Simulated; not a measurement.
# TeSe2: the cost of one run

Program: an electronic-structure code. PAW datasets, plane waves. (Simulation; spin polarisation is off.)

### Step 1. Starting point

The unstrained cell was relaxed with r2SCAN+rVV10; in each strained cell the atoms were relaxed again with r2SCAN+rVV10. Names of k-points are those of the unstrained zone, where strain can split equivalent points. First state: +5.2 % strain along y alone.

Space group C2 (No. 5), monoclinic; a = 7.596 Å, b = 4.481 Å, c = 5.346 Å, β = 91.1° in the conventional setting, 30.32 Å³ an atom. Te has 2 Se at 2.59 Å; Se has 1 Se at 2.43 Å and 1 Te at 2.59 Å.

As a file:

```
CELL_PARAMETERS angstrom
3.79782 -2.24068 0.01194
3.79782 2.24068 0.01194
-0.12008 0.00000 5.34465
ATOMIC_POSITIONS crystal
Te 0.75984 0.24016 0.50000
Se 0.00527 0.76511 0.83877
Se 0.23489 0.99473 0.16123
```

From earlier runs on the unstrained cell: PBE 0.55 eV, r2SCAN 0.77 eV, HSE06 1.17 eV; a = 7.596 Å, b = 4.259 Å, c = 5.346 Å, β = 91.1°.

### Step 2. +5.2 % strain along y alone: PBE

Contents of input.yaml:

```yaml
crystal:
  lattice:
    - [3.7978201294, -2.2406805569, 0.011941765]
    - [3.7978201294, 2.2406805569, 0.011941765]
    - [-0.120077395, 0.0, 5.3446472231]
  atoms:
    - { symbol: Te, position: [0.7598376185, 0.2401623815, 0.5] }
    - { symbol: Se, position: [0.0052743888, 0.7651110073, 0.8387687231] }
    - { symbol: Se, position: [0.2348889927, 0.9947256112, 0.1612312769] }
kpoints:
  mp_grid: { grid: [8, 8, 6] }
  band_path:
    path:
      - [0.0, 0.0, 0.0]
      - [-0.3286456806, 0.3286456806, 0.0]
      - [-0.6713543194, -0.3286456806, 0.0]
      - [-0.5, -0.5, 0.0]
      - [-0.5, -0.5, 0.5]
      - [-0.6735128782, -0.3264871218, 0.5]
      - [-0.3264871218, 0.3264871218, 0.5]
      - [0.0, 0.0, 0.5]
      - [-0.5, 0.0, 0.5]
      - [-0.6561615904, -0.3438384096, 0.5]
      - [0.385417, -0.385417, 0.5]
      - [0.333333, -0.333333, 0.5]
    npoints: 1
hamiltonian:
  xc: pbe
scf:
  occupations: { method: fermi_dirac, width: 0.02 }
  n_extra_bands: 4
output:
  forces: true
  stress: true
  eigenvalues: true
  write_density: true
  write_potential: true
  elf: true
  volumetric_format: npy
```

The run is started by

```console
> dft run input.yaml --threads 4 --pin off --max-ram 4608MiB --backend cpu --events-out ev --progress --plain --runs-dir out
```

Q: Estimate wall time and peak memory on 4 threads of Arm Neoverse V1, shared host.

About 11 s, with a peak of 0.52 GiB.
